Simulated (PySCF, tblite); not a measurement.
# C5H13BS2Si: geometry, infrared bands and NMR shifts

Aim: predict the infrared bands and NMR shifts of C5H13BS2Si (`B[C@@H]1[C@H](S[SiH3])[C@]1(C)SC`).

Programs: tblite 0.8.0 and PySCF 2.14.0, with density-fitted response routines of our own. Each step states its level of theory. These are calculated values for one molecule in the gas phase, unless marked as measured. Atoms are numbered from 0 throughout.

## 1. The starting structure

22 atoms, charge 0, multiplicity 1; geometry from: force field or distance geometry start.

Bonds of the start (Å): B0–C1 1.59, C1–C2 1.53, C2–S3 1.82, S3–Si4 2.15, C2–C5 1.51, C5–C6 1.53, C5–S7 1.80, S7–C8 1.82, C5–C1 1.52, B0–H9 1.19, B0–H10 1.19, C1–H11 1.09, C2–H12 1.11, Si4–H13 1.46, Si4–H14 1.49, Si4–H15 1.46, C6–H16 1.12, C6–H17 1.10, C6–H18 1.09, C8–H19 1.12, C8–H20 1.11, C8–H21 1.10.

## 2. Geometry optimisation with GFN2-xTB

Job settings and geometry (Å):

```
{"job": {"kind": "relax", "xc": "GFN2-xTB", "basis": "xTB"}, "charge": 0, "multiplicity": 1}
B      1.039900     0.156900    -1.683200
C      0.885100     0.891500    -0.280700
C      0.418500     0.061100     0.920500
S      0.482300    -1.709600     0.517800
Si     2.480800    -2.033000    -0.213400
C     -0.564600     0.946500     0.188800
C     -0.876500     2.317000     0.787800
S     -1.821400     0.123800    -0.794400
C     -2.882900    -0.973900     0.199200
H      1.151800     0.889000    -2.610700
H      0.480600    -0.870800    -1.925200
H      1.571100     1.701300    -0.011700
H      0.781300     0.347400     1.934100
H      3.236200    -2.709300     0.832200
H      3.131000    -0.716300    -0.439800
H      2.484600    -2.740900    -1.485300
H     -0.059600     2.502600     1.537900
H     -1.880400     2.333900     1.240700
H     -0.732500     3.047200    -0.012100
H     -3.733200    -0.404400     0.663600
H     -3.323900    -1.794500    -0.410900
H     -2.278600    -1.346100     1.043800
```

On the command line:

```
OMP_NUM_THREADS=1 python probes_run.py task.json out
```

One launch serves the whole session: the jobs run in the order shown.

Standard output:

```text
step      E/eV     max force
  0    -727.60085    1.732
  1    -727.84877    1.345
  2    -728.06698    0.841
  3    -728.15660    0.788
  4    -728.25745    0.508
  5    -728.29449    0.440
  6    -728.32864    0.428
  7    -728.36052    0.552
  8    -728.39311    0.429
  9    -728.41840    0.496
 10    -728.43958    0.409
 11    -728.46025    0.485
 12    -728.47965    0.419
 13    -728.49796    0.352
 14    -728.51617    0.339
 15    -728.53259    0.402
 16    -728.54614    0.346
 17    -728.55630    0.215
 18    -728.56442    0.246
 19    -728.57346    0.264
 20    -728.58393    0.350
 21    -728.59408    0.289
 22    -728.60312    0.204
 23    -728.61121    0.187
 24    -728.61849    0.203
 25    -728.62479    0.186
 26    -728.62961    0.142
 27    -728.63360    0.164
 28    -728.63804    0.196
 29    -728.64322    0.190
 30    -728.64811    0.189
 31    -728.65189    0.154
 32    -728.65491    0.124
 33    -728.65794    0.139
 34    -728.66114    0.133
 35    -728.66403    0.138
 36    -728.66639    0.104
 37    -728.66855    0.100
 38    -728.67077    0.095
 39    -728.67281    0.089
 40    -728.67447    0.075
 41    -728.67585    0.078
 42    -728.67709    0.071
 43    -728.67835    0.075
 44    -728.67991    0.113
 45    -728.68196    0.128
 46    -728.68436    0.102
 47    -728.68659    0.107
 48    -728.68838    0.101
 49    -728.68993    0.112
 50    -728.69144    0.128
 51    -728.69285    0.106
 52    -728.69396    0.080
 53    -728.69478    0.066
 54    -728.69551    0.067
 55    -728.69631    0.069
 56    -728.69726    0.082
 57    -728.69817    0.079
 58    -728.69896    0.059
 59    -728.69961    0.060
 60    -728.70014    0.051
 61    -728.70071    0.065
 62    -728.70146    0.078
 63    -728.70232    0.076
 64    -728.70300    0.065
 65    -728.70337    0.039
 66    -728.70362    0.037
 67    -728.70387    0.037
 68    -728.70414    0.043
 69    -728.70438    0.037
 70    -728.70462    0.041
 71    -728.70490    0.042
 72    -728.70526    0.048
 73    -728.70561    0.052
 74    -728.70590    0.047
 75    -728.70620    0.048
 76    -728.70657    0.080
 77    -728.70705    0.091
 78    -728.70756    0.069
 79    -728.70805    0.047
 80    -728.70849    0.044
 81    -728.70889    0.050
 82    -728.70919    0.044
 83    -728.70944    0.035
 84    -728.70971    0.038
 85    -728.71009    0.060
 86    -728.71063    0.079
 87    -728.71117    0.054
 88    -728.71152    0.037
 89    -728.71186    0.041
 90    -728.71228    0.060
 91    -728.71279    0.066
 92    -728.71324    0.054
 93    -728.71358    0.042
 94    -728.71389    0.053
 95    -728.71427    0.071
 96    -728.71472    0.073
 97    -728.71519    0.043
 98    -728.71552    0.039
 99    -728.71574    0.040
100    -728.71601    0.045
101    -728.71638    0.038
102    -728.71674    0.042
103    -728.71704    0.037
104    -728.71727    0.034
105    -728.71752    0.034
106    -728.71788    0.046
107    -728.71849    0.060
108    -728.71943    0.069
109    -728.72060    0.082
110    -728.72163    0.072
111    -728.72257    0.100
112    -728.72377    0.090
113    -728.72564    0.098
114    -728.72799    0.101
115    -728.73053    0.098
116    -728.73149    0.085
117    -728.73154    0.170
118    -728.73324    0.059
119    -728.73371    0.057
120    -728.73550    0.125
121    -728.73670    0.058
122    -728.73814    0.059
123    -728.74071    0.095
124    -728.74273    0.118
125    -728.74450    0.100
126    -728.74642    0.098
127    -728.74874    0.108
128    -728.74990    0.071
129    -728.75092    0.072
130    -728.75182    0.090
131    -728.75307    0.086
132    -728.75413    0.076
133    -728.75482    0.044
134    -728.75527    0.057
135    -728.75557    0.028
136    -728.75584    0.041
137    -728.75599    0.038
138    -728.75623    0.040
139    -728.75644    0.036
140    -728.75662    0.028
141    -728.75683    0.029
142    -728.75702    0.037
143    -728.75719    0.029
144    -728.75732    0.023
145    -728.75742    0.021
146    -728.75752    0.028
147    -728.75763    0.029
148    -728.75775    0.018
149    -728.75788    0.019
150    -728.75799    0.025
151    -728.75810    0.029
152    -728.75818    0.019
153    -728.75826    0.018
154    -728.75836    0.022
155    -728.75848    0.039
156    -728.75862    0.042
157    -728.75872    0.028
158    -728.75879    0.014
159    -728.75884    0.016
160    -728.75888    0.019
161    -728.75892    0.014
162    -728.75895    0.013
163    -728.75899    0.017
164    -728.75903    0.018
165    -728.75910    0.017
166    -728.75917    0.016
167    -728.75925    0.022
168    -728.75932    0.029
169    -728.75938    0.025
170    -728.75942    0.016
171    -728.75945    0.012
172    -728.75947    0.012
173    -728.75949    0.014
174    -728.75951    0.011
175    -728.75954    0.011
176    -728.75956    0.010
177    -728.75958    0.010
```

Relaxation path: (not every step is listed)

```
step  energy from step 0 (eV)  largest force (eV/Å)
   0                   0.0000                1.7319
   1                  -0.2479                1.3449
   2                  -0.4661                0.8409
   3                  -0.5557                0.7875
   4                  -0.6566                0.5080
   5                  -0.6936                0.4399
   6                  -0.7278                0.4282
   7                  -0.7597                0.5515
   8                  -0.7923                0.4291
  24                  -1.0176                0.2027
  40                  -1.0736                0.0755
  56                  -1.0964                0.0817
  72                  -1.1044                0.0479
  88                  -1.1107                0.0374
 104                  -1.1164                0.0339
 120                  -1.1346                0.1252
 136                  -1.1550                0.0408
 152                  -1.1573                0.0186
 168                  -1.1585                0.0295
 172                  -1.1586                0.0122
 173                  -1.1586                0.0142
 174                  -1.1587                0.0112
 175                  -1.1587                0.0112
 176                  -1.1587                0.0099
 177                  -1.1587                0.0099
```

Distances of close pairs at the start and the end, largest changes first:

```
   bond  before (Å)  after (Å)  change (Å)
  B0–C1       1.591      1.544      -0.047
 C8–H19       1.124      1.086      -0.038
 C6–H16       1.124      1.089      -0.036
 C2–H12       1.114      1.085      -0.029
 C8–H20       1.114      1.085      -0.029
 B0–H10       1.195      1.167      -0.028
  C2–C5       1.512      1.485      -0.027
Si4–H14       1.486      1.459      -0.027
```

The end geometry stands in the next job.

## 3. Infrared spectrum with GFN2-xTB

Job settings and geometry (Å):

```
{"job": {"kind": "ir", "xc": "GFN2-xTB", "basis": "xTB"}, "charge": 0, "multiplicity": 1}
B      1.149802     0.517098    -1.942644
C      0.833971     0.941157    -0.492521
C      0.483579    -0.052015     0.611781
S      0.446378    -1.828717     0.333319
Si     2.516872    -2.161491    -0.079885
C     -0.572492     0.860346     0.104725
C     -1.037561     2.003735     0.973854
S     -1.888034     0.207155    -0.948668
C     -2.859158    -0.703458     0.289935
H      1.948519     1.125670    -2.542651
H      0.601279    -0.383277    -2.442369
H      1.392478     1.792325    -0.107269
H      0.885326     0.165073     1.595945
H      3.279692    -1.756343     1.098212
H      2.861364    -1.330242    -1.228175
H      2.580998    -3.590849    -0.320297
H     -0.215222     2.407984     1.561708
H     -1.814755     1.667713     1.658705
H     -1.448104     2.795801     0.349832
H     -3.347475    -0.011863     0.970193
H     -3.604291    -1.261431    -0.266668
H     -2.203579    -1.384987     0.822089
```

Standard output:

```text
mode    cm-1     km/mol
  1      54.2      2.06
  2      85.3      4.30
  3      90.9      1.93
  4     112.4      1.35
  5     116.5      0.67
  6     140.0      0.17
  7     147.4      1.15
  8     153.7      3.09
  9     192.4      0.49
 10     205.5      1.20
 11     224.5      0.43
 12     287.5      2.08
 13     319.5      1.48
 14     368.2      0.62
 15     448.0      0.53
 16     453.7      2.69
 17     522.2     50.51
 18     533.3     65.92
 19     563.1     28.16
 20     581.4      9.49
 21     708.7     16.01
 22     725.7      6.68
 23     735.1    145.99
 24     766.4    517.09
 25     784.2     11.58
 26     795.6    177.57
 27     816.1    120.08
 28     871.4     39.74
 29     900.8      8.93
 30     943.5      1.00
 31     950.4     19.55
 32     962.1     11.48
 33    1012.7     15.02
 34    1060.8     20.32
 35    1078.8      0.83
 36    1102.5     25.83
 37    1135.7     25.49
 38    1200.9     58.10
 39    1236.3     22.00
 40    1285.5      9.90
 41    1310.7      1.60
 42    1382.4     40.47
 43    1404.4      6.23
 44    1441.8      2.93
 45    1450.4      2.84
 46    1481.0      3.85
 47    1488.5      2.68
 48    2283.7    301.35
 49    2301.9    141.89
 50    2379.9    213.82
 51    2646.1    105.96
 52    2693.4    101.00
 53    2986.1     24.58
 54    2999.6     26.09
 55    3014.2     33.20
 56    3019.3     25.87
 57    3023.7     15.84
 58    3028.0     11.70
 59    3045.1      4.64
 60    3065.1      2.95
```

Which atoms move in the most intense modes:

```
cm⁻¹  km/mol                                atoms
 735   146.0         H15 54 %, H14 22 %, H13 12 %
 766   517.1         H15 37 %, H13 35 %, H14 17 %
 796   177.6                   H14 50 %, H13 44 %
 816   120.1  H10 30 %, H9 25 %, B0 20 %, C2 11 %
2284   301.4                   H13 78 %, H14 17 %
2302   141.9                   H14 79 %, H13 18 %
2380   213.8                             H15 97 %
2646   106.0                    H9 78 %, H10 17 %
```

## 4. Nuclear shieldings: PBE0/pcSseg-1

The job, as its differences from that of step 3:

```diff
@@ -1,2 +1,2 @@
-{"job": {"kind": "ir", "xc": "GFN2-xTB", "basis": "xTB"}, "charge": 0, "multiplicity": 1}
+{"job": {"kind": "nmr", "xc": "PBE0", "basis": "pcSseg-1"}, "charge": 0, "multiplicity": 1}
 B      1.149802     0.517098    -1.942644
```

Method: GIAO PBE0/pcSseg-1 NMR shielding, non-relativistic, gas phase.

Standard output:

```text
coarse grid: 19448 points
cycle   1  E = -1308.1855130594  dE =  9.274e-01  |g| = 3.771e-01  |ddm| = 4.343e+00
cycle   2  E = -1308.1915305616  dE = -6.018e-03  |g| = 3.743e-01  |ddm| = 9.523e-01
cycle   3  E = -1308.2282158240  dE = -3.669e-02  |g| = 4.421e-02  |ddm| = 4.858e-01
cycle   4  E = -1308.2284940373  dE = -2.782e-04  |g| = 2.727e-02  |ddm| = 7.033e-02
cycle   5  E = -1308.2286702321  dE = -1.762e-04  |g| = 7.601e-03  |ddm| = 4.336e-02
cycle   6  E = -1308.2286854756  dE = -1.524e-05  |g| = 2.136e-03  |ddm| = 1.359e-02
cycle   7  E = -1308.2286865343  dE = -1.059e-06  |g| = 4.632e-04  |ddm| = 2.611e-03
final grid: 172504 points
cycle   8  E = -1308.2856014810  dE = -5.214e-05  |g| = 1.049e-02  |ddm| = 4.494e-02
cycle   9  E = -1308.2855783345  dE =  2.315e-05  |g| = 1.411e-02  |ddm| = 2.692e-02
cycle  10  E = -1308.2856282668  dE = -4.993e-05  |g| = 1.786e-03  |ddm| = 1.839e-02
cycle  11  E = -1308.2856290949  dE = -8.281e-07  |g| = 3.459e-04  |ddm| = 2.752e-03
cycle  12  E = -1308.2856291240  dE = -2.908e-08  |g| = 8.958e-05  |ddm| = 4.923e-04
cycle  13  E = -1308.2856291261  dE = -2.083e-09  |g| = 2.364e-05  |ddm| = 1.545e-04
cycle  14  E = -1308.2856291262  dE = -1.380e-10  |g| = 6.236e-06  |ddm| = 3.811e-05
converged SCF energy = -1308.2856291262

GIAO shielding tensors (ppm)
atom      isotropic    diamagn.    paramagn.     s11        s22        s33       span
  0 B       14.266     194.193    -179.927    -56.491    -34.610    133.900    190.391
  1 C      148.497     257.007    -108.510     97.400    160.808    187.281     89.881
  2 C      136.772     254.414    -117.641    108.840    128.810    172.668     63.828
  3 S      647.914    1059.161    -411.247    482.377    577.816    883.549    401.172
  4 Si     392.905     880.193    -487.288    327.435    394.892    456.389    128.954
  5 C      131.401     254.853    -123.452    105.285    128.357    160.560     55.275
  6 C      156.165     245.619     -89.454    124.136    156.435    187.923     63.787
  7 S      488.062    1057.835    -569.773    355.870    383.739    724.577    368.707
  8 C      167.009     251.968     -84.959    148.664    166.118    186.244     37.580
  9 H       23.658      30.797      -7.139     17.230     25.928     27.816     10.587
 10 H       24.222      30.688      -6.465     13.855     27.675     31.137     17.281
 11 H       30.219      34.938      -4.719     24.347     27.498     38.811     14.463
 12 H       28.835      34.978      -6.142     20.989     28.575     36.942     15.953
 13 H       27.050      29.161      -2.112     22.918     24.692     33.539     10.621
 14 H       28.368      29.769      -1.400     24.288     28.146     32.671      8.383
 15 H       27.046      28.769      -1.723     23.213     24.231     33.692     10.479
 16 H       31.032      31.246      -0.214     25.578     28.809     38.708     13.130
 17 H       29.389      30.871      -1.482     24.178     28.388     35.599     11.421
 18 H       29.572      29.716      -0.144     25.315     26.748     36.653     11.338
 19 H       29.115      30.538      -1.423     23.463     27.297     36.586     13.123
 20 H       29.778      29.302       0.475     24.855     25.965     38.514     13.659
 21 H       29.021      31.973      -2.952     21.882     31.182     33.999     12.117
```

It took 2.1 min on 1 thread of Arm Neoverse N1, shared host; peak memory 1.1 GiB.

The references, computed at this level on geometries of the same kind, shield at (ppm): ¹H TMS 31.72, ¹³C TMS 186.9, ²⁹Si TMS 349.2, ¹¹B BF3·OEt2 100.1, ³³S CS2 504. Their shielding less the atom's gives the shift. The references are single molecules in the gas phase. Atoms listed in one row are averaged.

```
        atoms                               environment  σ (ppm)  δ (ppm)  δ scaled to CDCl3
           C5                three-membered-ring carbon    131.4     55.5               47.9
           C2                three-membered-ring carbon    136.8     50.2               42.6
           C1                three-membered-ring carbon    148.5     38.4               35.6
           C6                             methyl carbon    156.2     30.8               28.1
           C8                 methyl carbon bonded to S    167.0     19.9               13.1
      H9, H10           hydrogen on a boron bonded to C    23.94     7.78                  –
H13, H14, H15         hydrogen on a silicon bonded to S    27.49     4.23                  –
          H12  hydrogen on a three-membered-ring carbon    28.84     2.88               2.82
H19, H20, H21   hydrogen on a methyl carbon bonded to S    29.30     2.41               2.38
H16, H17, H18               hydrogen on a methyl carbon    30.00     1.72               1.73
          H11  hydrogen on a three-membered-ring carbon    30.22     1.50               1.52
           B0                    boron bonded to C, 2 H     14.3     85.8                  –
           S7                            sulfide sulfur      488       16                  –
           S3                    sulfur bonded to C, Si      648     -144                  –
          Si4                  silicon bonded to S, 3 H    392.9    -43.7                  –
```

The scaled column applies a straight-line fit of computed shieldings to shifts measured in CDCl3, with any fitted terms for Cl, Br or S neighbours (root-mean-square error 0.16 ppm for H, 1.9 ppm for C).

The run also stored atomic charges by several schemes (e):

```
atoms  Mulliken    IAO  Hirshfeld  ESP fit
   B0      0.17   0.02       0.12     0.31
   C1     -0.31  -0.28      -0.12    -0.17
   C2     -0.22  -0.22      -0.04    -0.20
   S3     -0.20  -0.15      -0.06    -0.28
  Si4      0.50   0.56       0.30     0.37
   C5     -0.49  -0.04       0.01     0.37
   C6     -0.08  -0.41      -0.12    -0.59
   S7      0.05   0.10       0.02    -0.21
   C8     -0.37  -0.50      -0.12    -0.33
```

Mayer bond orders: B0–C1 1.00, C1–C2 0.85, C2–S3 1.05, S3–Si4 0.95, C2–C5 0.86, C5–C6 1.03, C5–S7 1.09, S7–C8 0.99, C5–C1 0.85.

Ring of atoms C1, C2, C5: NICS(0) -42.3, NICS(1) -6.7, NICS(1)zz -19.2 ppm (means of both faces; NICS(1) differs between them: -8.1 and -5.3).

The two faces differ (NICS(1)zz -21.9 and -16.6 ppm).

In rings of three or four atoms NICS is ruled by the nearby σ bonds, so it says little on aromaticity.

## 5. What came out

| quantity | value |
| --- | --- |
| strongest single infrared mode (GFN2-xTB) | 766 cm⁻¹, 517 km/mol |
| zero-point energy (GFN2-xTB) | 101.7 kcal/mol |
| ¹³C shifts against TMS (PBE0/pcSseg-1) | 55.5, 50.2, 38.4, 30.8, 19.9 ppm |
| ¹H shifts against TMS (PBE0/pcSseg-1, means over atoms taken as alike) | 7.78, 4.23, 2.88, 2.41, 1.72, 1.50 ppm |
| ¹¹B shifts against BF3·OEt2 (PBE0/pcSseg-1) | 85.8 ppm |
| ³³S shifts against CS2 (PBE0/pcSseg-1) | 16, -144 ppm |
| ²⁹Si shifts against TMS (PBE0/pcSseg-1) | -43.7 ppm |

In words: The optimisation took 177 steps and gained 1.159 eV; among the close pairs (by a distance rule), B0–C1 changed most, from 1.591 to 1.544 Å. No mode is imaginary among the 60: a minimum at this level. The strongest single mode, at 766 cm⁻¹, moves mainly H15 and H13. GFN2-xTB is a fitted tight-binding method: band positions and strengths are rough. Its intensities can rank the bands wrongly. At PBE0/pcSseg-1: The widest tensor belongs to S3: span 401 ppm, with a paramagnetic part of -411 ppm.
